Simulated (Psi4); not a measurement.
# CISD/def2-SV(P) (core potential) run of CH2FI (fluoroiodomethane)

What is the energy change on altering one bond length of CH2FI (fluoroiodomethane) at CISD/def2-SV(P) (core potential)? 

Program for the calculation: Psi4 1.11.

1 further run of the same task is left out (it didn't finish).

### Step 1. The structure to begin with

CH2FI: 5 atoms, total charge 0, spin state singlet. As SMILES, `FCI`. Geometry: relaxed at PBE0-D4/def2-TZVP.

Bond lengths: F1–C2 1.353 Å, C2–I3 2.142 Å, C2–H4 1.088 Å, C2–H5 1.088 Å. Angles: F1–C2–I3 111.0°, F1–C2–H4 109.9°, F1–C2–H5 109.9°, I3–C2–H4 106.6°, I3–C2–H5 106.6°, H4–C2–H5 112.7°.

### Step 2. A single-point energy at CISD/def2-SV(P) (core potential)

The input, calc.inp:

```
memory 1600 mb

molecule mol {
  0 1
  F      1.196300     0.710900    -0.175500
  C      0.160600    -0.114100     0.103400
  I     -1.632300     0.547900    -0.864200
  H      0.368100    -1.112000    -0.277200
  H     -0.042700    -0.106200     1.172200
  units angstrom
  symmetry c1
}

set basis def2-SV(P)
set scf_type pk
set num_frozen_docc 6

e_tot, wfn = energy("cisd", return_wfn=True)
```

Run with:

```sh
$ psi4 -i calc.inp -o calc.out -n 1
```

calc.out:

```text
[...]
    !!!  WARNING: ECP capability is in beta. Please check occupations closely.  !!!
[...]
  Running in c1 symmetry.
[...]
  Nuclear repulsion =  119.814502107405204
[...]
  Multiplicity = 1
[...]
  Nalpha       = 21
  Nbeta        = 21
[...]
    Number of basis functions: 58
[...]
   @RHF iter   1:  -434.89233580281632   -3.68342e+00   6.75335e-03 DIIS/ADIIS
[...]
   @RHF iter  12:  -434.98390940163881   -3.18323e-12   5.36136e-09 DIIS
[...]
    Orbital Energies [Eh]
    ---------------------
    Doubly Occupied:
       1A    -26.303863     2A    -11.375205     3A     -7.739744
       4A     -5.596490     5A     -5.584055     6A     -5.583713
       7A     -2.292125     8A     -2.286644     9A     -2.286335
      10A     -2.273584    11A     -2.273581    12A     -1.607149
      13A     -0.997976    14A     -0.862967    15A     -0.745715
      16A     -0.728106    17A     -0.686141    18A     -0.576462
      19A     -0.464549    20A     -0.379140    21A     -0.373836
[...]
  @RHF Final Energy:  -434.98390940163881
   => Energetics <=
    Nuclear Repulsion Energy =            119.8145021074052039
    One-Electron Energy =                -947.5620646648222873
    Two-Electron Energy =                 392.7636531557782291
    Total Energy =                       -434.9839094016388117
[...]
 Multipole Moments:
 ------------------------------------------------------------------------------------
     Multipole            Electronic (a.u.)      Nuclear  (a.u.)        Total (a.u.)
 ------------------------------------------------------------------------------------
 L = 1.  Multiply by 2.5417464519 to convert [e a0] to [Debye]
 Dipole X            :        -36.1569888           36.0756482           -0.0813406
 Dipole Y            :          4.9196732           -5.5434283           -0.6237550
 Dipole Z            :        -13.6631473           14.0729227            0.4097754
 Magnitude           :                                                    0.7507347
[...]
      * SCS-MP2 total energy:                 -435.399002097852
[...]
      * MP2 total energy:                     -435.414524839844
[...]
      * CISD total energy:                    -435.388012385553
[...]
```

It took 5.7 s on 1 thread of Intel Xeon Platinum 8175M at 2.50GHz (Skylake/Cascade Lake), shared host; peak memory 0.27 GiB.

### Step 3. The distorted shape

The input, calc.in:

```
memory 1600 MB

molecule molecule1 {
  0 1
  F      1.236962     0.709320    -0.389269
  C      0.201262    -0.115680    -0.110369
  I     -1.591638     0.546320    -1.077969
  H      0.408762    -1.113580    -0.490969
  H     -0.042700    -0.106200     1.172200
  symmetry c1
}

set basis def2-SV(P)
set scf_type pk
set num_frozen_docc 6

energy_value = energy('cisd')
```

Run with:

```sh
$ psi4 calc.in calc.out -n 1
```

calc.out:

```text
[...]
    !!!  WARNING: ECP capability is in beta. Please check occupations closely.  !!!
[...]
  Running in c1 symmetry.
[...]
  Nuclear repulsion =  118.858735275606222
[...]
  Multiplicity = 1
[...]
  Nalpha       = 21
  Nbeta        = 21
[...]
    Number of basis functions: 58
[...]
   @RHF iter   1:  -434.86531736158179   -3.78946e+00   6.85344e-03 DIIS/ADIIS
[...]
   @RHF iter  12:  -434.96027063627542   -4.43379e-12   6.40564e-09 DIIS
[...]
    Orbital Energies [Eh]
    ---------------------
    Doubly Occupied:
       1A    -26.308166     2A    -11.395332     3A     -7.741380
       4A     -5.598257     5A     -5.585607     6A     -5.585264
       7A     -2.293905     8A     -2.288342     9A     -2.288037
      10A     -2.275050    11A     -2.275046    12A     -1.610129
      13A     -0.986181    14A     -0.857541    15A     -0.740003
      16A     -0.717354    17A     -0.684504    18A     -0.551669
      19A     -0.461648    20A     -0.379962    21A     -0.372861
[...]
  @RHF Final Energy:  -434.96027063627542
   => Energetics <=
    Nuclear Repulsion Energy =            118.8587352756062216
    One-Electron Energy =                -945.6455367751574386
    Two-Electron Energy =                 391.8265308632757637
    Total Energy =                       -434.9602706362754247
[...]
 Multipole Moments:
 ------------------------------------------------------------------------------------
     Multipole            Electronic (a.u.)      Nuclear  (a.u.)        Total (a.u.)
 ------------------------------------------------------------------------------------
 L = 1.  Multiply by 2.5417464519 to convert [e a0] to [Debye]
 Dipole X            :        -36.1234350           36.0191469           -0.1042881
 Dipole Y            :          4.9364684           -5.5412328           -0.6047644
 Dipole Z            :        -14.0091081           14.3699626            0.3608544
 Magnitude           :                                                    0.7119213
[...]
      * SCS-MP2 total energy:                 -435.380878090335
[...]
      * MP2 total energy:                     -435.396125518181
[...]
      * CISD total energy:                    -435.368098188258
[...]
```

It took 5.7 s on 1 thread of Intel Xeon Platinum 8175M at 2.50GHz (Skylake/Cascade Lake), shared host; peak memory 0.27 GiB.

### Step 4. Results

At CISD/def2-SV(P) (core potential), 6 core orbitals frozen:

| quantity | value |
| --- | --- |
| first shape: total energy | -435.38801 Eh |
| first shape: HOMO energy (Hartree–Fock orbitals) | -10.17 eV |
| first shape: LUMO energy (Hartree–Fock orbitals) | 2.67 eV |
| first shape: HOMO–LUMO gap (Hartree–Fock orbitals) | 12.84 eV |
| first shape: correlation energy (6 core orbitals frozen) | -404.1 mEh |
| distorted shape: total energy | -435.36810 Eh |
| distorted shape: HOMO energy (Hartree–Fock orbitals) | -10.15 eV |
| distorted shape: LUMO energy (Hartree–Fock orbitals) | 2.52 eV |
| distorted shape: HOMO–LUMO gap (Hartree–Fock orbitals) | 12.67 eV |
| distorted shape: correlation energy (6 core orbitals frozen) | -407.8 mEh |
| energy change with the C2–H5 bond stretched from 1.088 to 1.306 Å | 0.542 eV |

With the C2–H5 bond stretched from 1.088 to 1.306 Å the energy rises by 0.54 eV (52.3 kJ/mol). The first shape isn't relaxed at this level, so the change isn't measured from a minimum.
